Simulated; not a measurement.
# BaHPb3: from a guess to a relaxed structure

Aim: relax a trial structure of BaHPb3 and see where it ends.

Computed with an electronic-structure code (DFT PBE, scalar-relativistic, plane waves, PAW, unless a step's input says otherwise).

## 1. The structure to begin with

It takes space group Pm-3m (No. 221, cubic). Conventional cell: a = 5.369 Å, b = 5.369 Å, c = 5.369 Å, α = 90.00°, β = 90.00°, γ = 90.00°. Ba (site symmetry m-3m) has 12 Pb at 3.80 Å as nearest neighbours. H (site symmetry m-3m) has 6 Pb at 2.68 Å as nearest neighbours. Pb (site symmetry 4/mmm) has 2 H at 2.68 Å as nearest neighbours.

As a file:

```cif
data_structure
_symmetry_space_group_name_H-M 'Pm-3m'
_symmetry_Int_Tables_number 221
_cell_length_a 5.3692
_cell_length_b 5.3692
_cell_length_c 5.3692
_cell_angle_alpha 90.000
_cell_angle_beta 90.000
_cell_angle_gamma 90.000
_cell_volume 154.78
loop_
_atom_site_label
_atom_site_type_symbol
_atom_site_symmetry_multiplicity
_atom_site_Wyckoff_symbol
_atom_site_fract_x
_atom_site_fract_y
_atom_site_fract_z
_atom_site_occupancy
Ba1 Ba 1 b 0.50000 0.50000 0.50000 1
H1 H 1 a 0.00000 0.00000 0.00000 1
Pb1 Pb 3 d 0.50000 0.00000 0.00000 1
```

Recipe of the guess: random cell by space group and Wyckoff sites (Pm-3m, No. 221). Lengths come from tabulated atomic sizes and are only a guess.

## 2. The guess as it stands, on a coarse mesh

File input.yaml:

```yaml
crystal:
  lattice:
    - [5.369163, 0.0, 0.0]
    - [0.0, 5.369163, 0.0]
    - [0.0, 0.0, 5.369163]
  atoms:
    - { symbol: Ba, position: [0.5, 0.5, 0.5] }
    - { symbol: H, position: [0.0, 0.0, 0.0] }
    - { symbol: Pb, position: [0.5, 0.0, 0.0] }
    - { symbol: Pb, position: [0.0, 0.5, 0.0] }
    - { symbol: Pb, position: [0.0, 0.0, 0.5] }
basis:
  ecutwfc: 420
kpoints:
  mp_grid: { grid: [4, 4, 4] }
hamiltonian:
  xc: pbe
scf:
  occupations: { method: gaussian, width: 0.1 }
  lower_state_search: "off"
output:
  forces: true
  stress: true
  eigenvalues: true
```

The run is started by

```
$ dft run input.yaml --threads 1 --pin off --max-ram 2048MiB --backend cpu --events-out ev --progress --plain --runs-dir out
```

Standard output, shortened:

```text
Warning: RAYON_NUM_THREADS=1 ignored (pool sized by the plan → 1); use --threads N
[...]
Pseudopotentials: kind: paw
Pseudopotential: Ba, paw, valence charge 10, recommended cutoff 420 eV (normal), Ba.paw
Pseudopotential: H, paw, valence charge 1, recommended cutoff 420 eV (normal), H.paw
Pseudopotential: Pb, paw, valence charge 14, recommended cutoff 420 eV (normal), Pb.paw
Functional definition: PBE
[...]
Crystal: 5 atoms, lattice volume = 154.782 Å³
Basis set: ecut = 420 eV, 2969 PW (Γ), exchange–correlation on 72×72×72 points (8 copies of the dense FFT grid, shifted against one another)
Bands: 32, of which v1, the nominal top of the filled ones, is band 27 counted from 1 (26 counted from 0)
Symmetry: 48 space group operations
Space group: Pm-3m (ITA 221), of the structure as read, at distance tolerance 5.4e-5 Å
k-points: 10 of 64
[...]
SCF iter   1: F=—  HF=-41684.958509 eV  |F-HF|=—  |Δ(HF+E_count)|=         —  Δρ=4.57e-3  dr2=3.94e-2  ethr=1.77e-3  ⟨swp⟩=9.0  Hψ=1664  notcnv=0
[...]
SCF iter   7: F=-41684.946693 eV  HF=-41684.946693 eV  |F-HF|=2.78e-9  |Δ(HF+E_count)|=   2.32e-8  Δρ=1.77e-6  dr2=6.74e-9  ethr=1.89e-10  ⟨swp⟩=9.2  Hψ=1687  notcnv=0
[...]
SCF converged after 7 iterations
Free energy (F): -41684.946693 eV
[...]
E sigma→0 (E₀):  -41684.933476 eV
Entropy (-TS):   -0.026434 eV (-5.287 meV/atom)
Fermi energy:    8.326881 eV
[...]
--- Forces (eV/Å), atoms counted from 1 ---
  atom   1  Ba     0.00000000     0.00000000     0.00000000
  atom   2  H     -0.00000000     0.00000000    -0.00000000
  atom   3  Pb    -0.00000000    -0.00000000    -0.00000000
  atom   4  Pb     0.00000000     0.00000000    -0.00000000
  atom   5  Pb     0.00000000     0.00000000     0.00000000
[...]
--- Stress (GPa, compression-positive) ---
       -2.027820       0.000000       0.000000
        0.000000      -2.027820       0.000000
        0.000000      -0.000000      -2.027820
  P = ⅓ Tr σ = -2.0278 GPa (-20.278 kbar)
--- Band table (eV; the first three rows and the last of 10) ---
[...]
```

Run time: 2.5 s. Hardware: 1 thread of AMD EPYC 7B13 (Zen 3), shared host; peak memory 0.45 GiB.

The probe gives pressure -2.0 GPa, largest force 0.00 eV/Å, gap on this mesh none (metal). A cheap, loose relaxation comes first.

## 3. Coarse relaxation

input.yaml: that of step 2 with these lines changed.

```diff
@@ -24 +24,6 @@
   eigenvalues: true
+relax:
+  adjacent_minimum: "off"
+  f_tol: 0.04
+  max_steps: 70
+  cell: { stress_tol: 0.4 }
```

The run is started by

```
$ dft run input.yaml --threads 1 --pin off --max-ram 2048MiB --backend cpu --events-out ev --progress --plain --runs-dir out
```

Standard output, shortened:

```text
Warning: RAYON_NUM_THREADS=1 ignored (pool sized by the plan → 1); use --threads N
[...]
Pseudopotentials: kind: paw
Pseudopotential: Ba, paw, valence charge 10, recommended cutoff 420 eV (normal), Ba.paw
Pseudopotential: H, paw, valence charge 1, recommended cutoff 420 eV (normal), H.paw
Pseudopotential: Pb, paw, valence charge 14, recommended cutoff 420 eV (normal), Pb.paw
Functional definition: PBE
[...]
Crystal: 5 atoms, lattice volume = 154.782 Å³
Basis set: ecut = 420 eV, 2969 PW (Γ), exchange–correlation on 72×72×72 points (8 copies of the dense FFT grid, shifted against one another)
Bands: 32, of which v1, the nominal top of the filled ones, is band 27 counted from 1 (26 counted from 0)
Symmetry: 48 space group operations
Space group: Pm-3m (ITA 221), of the structure as read, at distance tolerance 5.4e-5 Å
k-points: 10 of 64
[...]
       -0.000000      -0.000000      -0.190865
  P = ⅓ Tr σ = -0.1909 GPa (-1.909 kbar)
--- Band table (eV; the first three rows and the last of 10) ---
[...]
--- Relaxed structure (2 steps of the walk, 2 accepted, 1 SCFs on fresh bases) ---
  F+E_penalty+E_count = -41685.02712094 eV   max|allowed force component| = 8.812e-29 eV/Å   (the final SCF, on the basis selected at the relaxed cell)
  cell:  # Å, volume = 143.6992 Å³
    - [5.237830121079873, 2.5518571763130875e-33, 1.5407439555097887e-33]
    - [2.5518571763130875e-33, 5.237830121079873, 0.0]
    - [1.5407439555097887e-33, 0.0, 5.237830121079873]
  atoms:
    - { symbol: Ba, position: [0.49999999999999994, 0.49999999999999994, 0.49999999999999994] }
    - { symbol: H, position: [1.350737525911056e-35, 4.85742402125691e-37, 5.97836802616235e-37] }
    - { symbol: Pb, position: [0.49999999999999994, 1.1209440049050567e-37, 3.736480016352327e-38] }
    - { symbol: Pb, position: [4.820059221093326e-36, 0.49999999999999994, -1.4945920065405876e-37] }
    - { symbol: Pb, position: [4.5398232198670404e-36, -4.4837760196217635e-37, 0.49999999999999994] }
```

Run time: 7.3 s. Hardware: 1 thread of AMD EPYC 7B13 (Zen 3), shared host; peak memory 0.47 GiB.

The steps of the relaxation:

| step | energy from step 1 (eV/cell) | largest force component (eV/Å) | pressure (GPa) | volume (Å³) |
| --- | --- | --- | --- | --- |
| 1 | 0.0000 | 0.0000 | -2.03 | 154.78 |
| 2 | -0.0820 | 0.0000 | -0.18 | 143.70 |
| 3 | -0.0804 | 0.0000 | -0.19 | 143.70 |

Step 1 is the start. Step 3 repeats the geometry before it on a plane-wave basis chosen anew for that cell, so its energy need not be comparable with the rows above.

|  | before | after | change |
| --- | --- | --- | --- |
| a (Å) | 5.369 | 5.238 | -2.4 % |
| b (Å) | 5.369 | 5.238 | -2.4 % |
| c (Å) | 5.369 | 5.238 | -2.4 % |
| volume (Å³/atom) | 30.96 | 28.74 | -7.2 % |
| shortest distance (Å) | 2.685 | 2.619 | -2.4 % |
| space group (0.01 Å) | Pm-3m | Pm-3m | same |

Forces and stress were held to the start's 48 operations: a distortion of lower symmetry was not tested.

## 4. Relaxation on the finer mesh

The end of the coarse run is made exact in the group found at a tolerance of 0.06 Å and reduced to its primitive cell.

File input.yaml:

```yaml
crystal:
  lattice:
    - [5.2378301211, 0.0, 0.0]
    - [0.0, 5.2378301211, 0.0]
    - [0.0, 0.0, 5.2378301211]
  atoms:
    - { symbol: Ba, position: [0.5, 0.5, 0.5] }
    - { symbol: H, position: [0.0, 0.0, 0.0] }
    - { symbol: Pb, position: [0.5, 0.0, 0.0] }
    - { symbol: Pb, position: [0.0, 0.5, 0.0] }
    - { symbol: Pb, position: [0.0, 0.0, 0.5] }
basis:
  ecutwfc: 420
kpoints:
  mp_grid: { grid: [8, 8, 8] }
hamiltonian:
  xc: pbe
scf:
  occupations: { method: gaussian, width: 0.1 }
output:
  forces: true
  stress: true
  eigenvalues: true
relax:
  adjacent_minimum: "off"
  f_tol: 0.01
  max_steps: 80
  cell: { stress_tol: 0.05 }
```

The run is started by

```
$ dft run input.yaml --threads 1 --pin off --max-ram 2048MiB --backend cpu --events-out ev --progress --plain --runs-dir out
```

Standard output, shortened:

```text
Warning: RAYON_NUM_THREADS=1 ignored (pool sized by the plan → 1); use --threads N
[...]
Pseudopotentials: kind: paw
Pseudopotential: Ba, paw, valence charge 10, recommended cutoff 420 eV (normal), Ba.paw
Pseudopotential: H, paw, valence charge 1, recommended cutoff 420 eV (normal), H.paw
Pseudopotential: Pb, paw, valence charge 14, recommended cutoff 420 eV (normal), Pb.paw
Functional definition: PBE
[...]
Crystal: 5 atoms, lattice volume = 143.699 Å³
Basis set: ecut = 420 eV, 2801 PW (Γ), exchange–correlation on 72×72×72 points (8 copies of the dense FFT grid, shifted against one another)
Bands: 32, of which v1, the nominal top of the filled ones, is band 27 counted from 1 (26 counted from 0)
Symmetry: 48 space group operations
Space group: Pm-3m (ITA 221), of the structure as read, at distance tolerance 5.2e-5 Å
k-points: 35 of 512
[...]
       -0.000000      -0.000000      -0.004389
  P = ⅓ Tr σ = -0.0044 GPa (-0.044 kbar)
--- Band table (eV; the first three rows and the last of 35) ---
[...]
--- Relaxed structure (3 steps of the walk, 3 accepted, 1 SCFs on fresh bases) ---
  F+E_penalty+E_count = -41685.26993935 eV   max|allowed force component| = 5.888e-29 eV/Å   (the final SCF, on the basis selected at the relaxed cell)
  cell:  # Å, volume = 140.6505 Å³
    - [5.200524111326222, 2.728400754548584e-34, 0.0]
    - [2.728400754548584e-34, 5.200524111326222, 8.024708101613482e-36]
    - [0.0, -8.024708101613482e-36, 5.200524111326222]
  atoms:
    - { symbol: Ba, position: [0.49999999999999994, 0.49999999999999994, 0.49999999999999994] }
    - { symbol: H, position: [1.9610461073700798e-35, -1.5320672717030123e-37, 9.192403628282897e-36] }
    - { symbol: Pb, position: [0.49999999999999994, 2.1448941798909452e-36, -4.596201814173775e-36] }
    - { symbol: Pb, position: [-2.941569161068496e-35, 0.49999999999999994, -4.5962018141570547e-36] }
    - { symbol: Pb, position: [-2.9415691610651515e-35, -7.047509448381917e-36, 0.49999999999999994] }
```

It took 26 s on 1 thread of AMD EPYC 7B13 (Zen 3), shared host; peak memory 0.53 GiB.

Relaxation path:

```csv
step,energy from step 1 (eV/cell),largest force component (eV/Å),pressure (GPa),volume (Å³)
1,0.0000,0.0000,-0.67,143.70
2,-0.0070,0.0000,0.07,140.33
3,-0.0070,0.0000,0.00,140.65
4,-0.0065,0.0000,0.00,140.65
```

Step 1 is the start. Step 4 repeats the geometry before it on a plane-wave basis chosen anew for that cell, so its energy need not be comparable with the rows above.

|  | before | after | change |
| --- | --- | --- | --- |
| a (Å) | 5.238 | 5.201 | -0.7 % |
| b (Å) | 5.238 | 5.201 | -0.7 % |
| c (Å) | 5.238 | 5.201 | -0.7 % |
| volume (Å³/atom) | 28.74 | 28.13 | -2.1 % |
| shortest distance (Å) | 2.619 | 2.600 | -0.7 % |
| space group (0.01 Å) | Pm-3m | Pm-3m | same |

Forces and stress were held to the start's 48 operations: a distortion of lower symmetry was not tested.

## 5. Variant: mp_grid.shift [0.5, 0.5, 0.5], dispersion d4, chi_scale 0.1

File input.yaml:

```yaml
crystal:
  lattice:
    - [5.2005241113, 0.0, 0.0]
    - [0.0, 5.2005241113, 0.0]
    - [0.0, 0.0, 5.2005241113]
  atoms:
    - { symbol: Ba, position: [0.5, 0.5, 0.5] }
    - { symbol: H, position: [0.0, 0.0, 0.0] }
    - { symbol: Pb, position: [0.5, 0.0, 0.0] }
    - { symbol: Pb, position: [0.0, 0.5, 0.0] }
    - { symbol: Pb, position: [0.0, 0.0, 0.5] }
basis:
  ecutwfc: 420
kpoints:
  mp_grid: { grid: [8, 8, 8], shift: [0.5, 0.5, 0.5] }
hamiltonian:
  xc: pbe
  dispersion: d4
scf:
  occupations: { method: gaussian, width: 0.1 }
  initial_density: { chi_scale: 0.1 }
output:
  forces: true
  eigenvalues: true
  stress: true
```

The run is started by

```
$ dft run input.yaml --threads 1 --pin off --max-ram 2048MiB --backend cpu --events-out ev --progress --plain --runs-dir out
```

Standard output, shortened:

```text
Warning: RAYON_NUM_THREADS=1 ignored (pool sized by the plan → 1); use --threads N
[...]
Pseudopotentials: kind: paw
Pseudopotential: Ba, paw, valence charge 10, recommended cutoff 420 eV (normal), Ba.paw
Pseudopotential: H, paw, valence charge 1, recommended cutoff 420 eV (normal), H.paw
Pseudopotential: Pb, paw, valence charge 14, recommended cutoff 420 eV (normal), Pb.paw
Functional definition: PBE
[...]
Crystal: 5 atoms, lattice volume = 140.651 Å³
Basis set: ecut = 420 eV, 2777 PW (Γ), exchange–correlation on 72×72×72 points (8 copies of the dense FFT grid, shifted against one another)
Bands: 32, of which v1, the nominal top of the filled ones, is band 27 counted from 1 (26 counted from 0)
Symmetry: 48 space group operations
Space group: Pm-3m (ITA 221), of the structure as read, at distance tolerance 5.2e-5 Å
k-points: 20 of 512
[...]
SCF iter   1: F=—  HF=-41689.810162 eV  |F-HF|=—  |Δ(HF+E_count)|=         —  Δρ=4.19e-2  dr2=8.48e0  ethr=3.10e-3  ⟨swp⟩=12.8  Hψ=4184  notcnv=0
[...]
SCF iter   7: F=-41686.838618 eV  HF=-41686.838618 eV  |F-HF|=3.69e-8  |Δ(HF+E_count)|=   7.84e-7  Δρ=6.29e-6  dr2=7.98e-8  ethr=1.89e-10  ⟨swp⟩=14.5  Hψ=4501  notcnv=0
[...]
SCF converged after 7 iterations
Free energy (F): -41686.838618 eV
[...]
E sigma→0 (E₀):  -41686.837054 eV
Entropy (-TS):   -0.003127 eV (-0.625 meV/atom)
Fermi energy:    9.422981 eV
[...]
--- Forces (eV/Å), atoms counted from 1 ---
  atom   1  Ba     0.00000000     0.00000000     0.00000000
  atom   2  H     -0.00000000     0.00000000    -0.00000000
  atom   3  Pb     0.00000000    -0.00000000     0.00000000
  atom   4  Pb     0.00000000    -0.00000000    -0.00000000
  atom   5  Pb     0.00000000     0.00000000    -0.00000000
[...]
--- Stress (GPa, compression-positive) ---
       -1.453303       0.000000       0.000000
        0.000000      -1.453303       0.000000
        0.000000       0.000000      -1.453303
  P = ⅓ Tr σ = -1.4533 GPa (-14.533 kbar)
--- Band table (eV; the first three rows and the last of 20) ---
[...]
```

Run time: 5 s. Hardware: 1 thread of AMD EPYC 7B13 (Zen 3), shared host; peak memory 0.45 GiB.

| run | ending | energy change | pressure (GPa) | gap (eV) | force (eV/Å) | cycles | time |
| --- | --- | --- | --- | --- | --- | --- | --- |
| step 4 | converged | 0 | 0.0 | 0.00 | 0.00 | - | 26 s |
| variant | converged | -313.7 meV/atom (offset of the dispersion model) | -1.5 | 0.00 | 0.00 | 7 | 5 s |

Changing the k-point mesh, dispersion term and start moves the energy by -313.7 meV/atom, and the pressure goes from 0.0 to -1.5 GPa.

## 6. Summary of results

| quantity | value |
| --- | --- |
| symmetry at the end (tolerance 0.05 Å) | space group Pm-3m (No. 221) |
| conventional cell | a = 5.201 Å, b = 5.201 Å, c = 5.201 Å, α = 90.00°, β = 90.00°, γ = 90.00° |
| volume | 28.13 Å³/atom |
| energy over the elements (uncorrected; H, N, O, F and Cl as molecules) | -0.12 eV/atom |
| gap on the mesh | none (metal) |

**Reading.** The space group Pm-3m (No. 221) is kept, and the volume per atom shrinks by 9.1 % from the first guess. A negative formation energy is needed for stability but isn't enough; other structures and compounds were not set against it here. No finished test with a distortion of lower symmetry is shown, so the end may be a saddle point. The runs treat Pb without spin-orbit coupling.
